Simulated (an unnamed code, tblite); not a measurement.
# BeSiAs₂ with GFN2-xTB from a Python script

These are simulated results from tblite 0.8.0, not measurements. The cell was built from a prototype and was relaxed with r2SCAN in plane waves (unnamed code). It may be hypothetical. All runs are without spin polarisation.

Space group P-4m2 (No. 115), tetragonal; a = 3.769 Å, c = 5.319 Å in the conventional setting, 18.89 Å³ an atom. Be is surrounded by 4 As at 2.25 Å; As is surrounded by 2 Be at 2.25 Å and 2 Si at 2.37 Å; Si is surrounded by 4 As at 2.37 Å.

tblite solves periodic systems at the zone centre alone, so the script builds a cluster of 3×3×2 conventional cells (72 atoms), which folds in a coarse mesh of k points.

The script, run.py:

```python
import json
from ase import Atoms
from ase.build import make_supercell
from ase.units import Bohr, GPa, Hartree
from tblite.interface import Calculator

atoms = Atoms(['Be', 'As', 'Si', 'As'],
              cell=[[3.768966, 0.0, 0.0], [0.0, 3.768966, 0.0], [0.0, 0.0, 5.318936]],
              scaled_positions=[[0.0, 0.0, 0.0], [-0.0, 0.5, 0.229722], [0.5, 0.5, 0.5], [0.5, 0.0, 0.770278]],
              pbc=True)
cluster = make_supercell(atoms, [[3, 0, 0], [0, 3, 0], [0, 0, 2]])
calc = Calculator('GFN2-xTB', cluster.numbers, cluster.positions / Bohr, lattice=cluster.cell[:] / Bohr, periodic=cluster.pbc)
calc.set('temperature', 0.02 / Hartree)
calc.set('max-iter', 150)
res = calc.singlepoint()
levels = res.get('orbital-energies') * Hartree
nv = round(res.get('orbital-occupations').sum() / 2)
cells = len(cluster) // len(atoms)
out = {'energy_per_cell': res.get('energy') * Hartree / cells, 'homo': levels[nv - 1], 'lumo': levels[nv],
       'stress': (-res.get('virial') * Hartree / cluster.get_volume() / GPa).tolist(), 'charges': res.get('charges')[:len(atoms)].tolist(), 'electrons': 2 * nv / cells}
json.dump(out, open('results.json', 'w'))
for key, value in out.items():
    print(key, value)
```

Command: `python run.py`.

The log:

```
------------------------------------------------------------
  cycle        total energy    energy error   density error
------------------------------------------------------------
      1     -115.9240795185  -1.1652067E+02   4.9367810E-01
      2      119.8270682626   2.3575115E+02   1.3150393E+00
      3     -84.49860045770  -2.0432567E+02   6.1321293E-01
      4     -116.1389118600  -3.1640311E+01   3.6526811E-01
      5     -128.7307518377  -1.2591840E+01   1.0579454E-01
      6     -127.8491366274   8.8161521E-01   1.1002953E-01
      7     -127.7082852836   1.4085134E-01   1.0193429E-01
      8     -129.2779664829  -1.5696812E+00   1.9050561E-02
      9     -129.3001009717  -2.2134489E-02   1.1274921E-02
     10     -129.3085269163  -8.4259445E-03   4.6717970E-03
     11     -129.3087317938  -2.0487758E-04   3.2913981E-03
     12     -129.3092151160  -4.8332219E-04   2.3538996E-03
     13     -129.3095015200  -2.8640400E-04   1.6662051E-03
     14     -129.3096635420  -1.6202202E-04   1.1504748E-03
     15     -129.3097970887  -1.3354662E-04   4.9539021E-04
     16     -129.3098035683  -6.4796065E-06   4.3010644E-04
     17     -129.3098090739  -5.5056277E-06   3.4835043E-04
     18     -129.3098054496   3.6243229E-06   3.8412324E-04
     19     -129.3098099820  -4.5324123E-06   3.1518677E-04
     20     -129.3098211666  -1.1184576E-05   6.1597216E-05
     21     -129.3098203209   8.4567023E-07   1.0367771E-04
     22     -129.3098203983  -7.7423920E-08   9.6852650E-05
     23     -129.3098211921  -7.9377747E-07   3.6108550E-05
     24     -129.3098213553  -1.6321835E-07   1.4253150E-05
------------------------------------------------------------

energy_per_cell -195.4833036467462
homo -7.779174538308781
lumo -6.3439132676940515
stress [[2.377309324346205, -7.306544513993036e-08, 5.326087466115601e-07], [-7.306544511213149e-08, 2.3773277396131434, -1.1699787864797303e-07], [5.326087462667525e-07, -1.1699787858260544e-07, 1.6043804076184005]]
charges [0.5150013315901334, -0.42289293967795105, 0.330737083030472, -0.42289112577422305]
electrons 16.0
```

The cycle table is in hartree for the whole cluster, and the lines after it are in eV (the energy for one cell). The printed stress is in GPa and positive in compression, and the pressure is its mean diagonal.

GFN2-xTB gives a gap of 1.44 eV. On the same cell, plane-wave PBE (unnamed code, 8×8×6 k points and the special points) gives a gap of 0.72 eV and r2SCAN a gap of 0.97 eV; on shared hosts these took about 13 and 28 core-seconds on the 4-atom cell. Semilocal gaps usually lie below measured ones. xTB was fitted to molecules, so gaps, charges and pressures of solids can be far off, and the gap also depends on the size of the cluster.

The same script was run on cells scaled at fixed shape and fractional coordinates:

```json
{"volume (Å³/atom)": "16.62", "energy (meV/atom)": "112.7", "pressure (GPa, positive in compression)": "15.46", "gap (eV)": "1.31"}
{"volume (Å³/atom)": "17.76", "energy (meV/atom)": "32.9", "pressure (GPa, positive in compression)": "7.49", "gap (eV)": "1.41"}
{"volume (Å³/atom)": "18.89", "energy (meV/atom)": "0.0", "pressure (GPa, positive in compression)": "2.12", "gap (eV)": "1.44"}
{"volume (Å³/atom)": "20.02", "energy (meV/atom)": "-0.9", "pressure (GPa, positive in compression)": "-1.66", "gap (eV)": "1.45"}
{"volume (Å³/atom)": "21.16", "energy (meV/atom)": "20.7", "pressure (GPa, positive in compression)": "-4.16", "gap (eV)": "1.46"}
```

A Birch-Murnaghan fit puts the minimum at 19.47 Å³/atom, 3.1 % above the given cell, with a bulk modulus of 64.1 GPa at fixed shape.

xTB was fitted mostly to molecules, and a small cluster samples few k points, so gaps, pressures and kinks along a curve can be far from a solid's.

The runs are scalar-relativistic, without spin-orbit coupling.
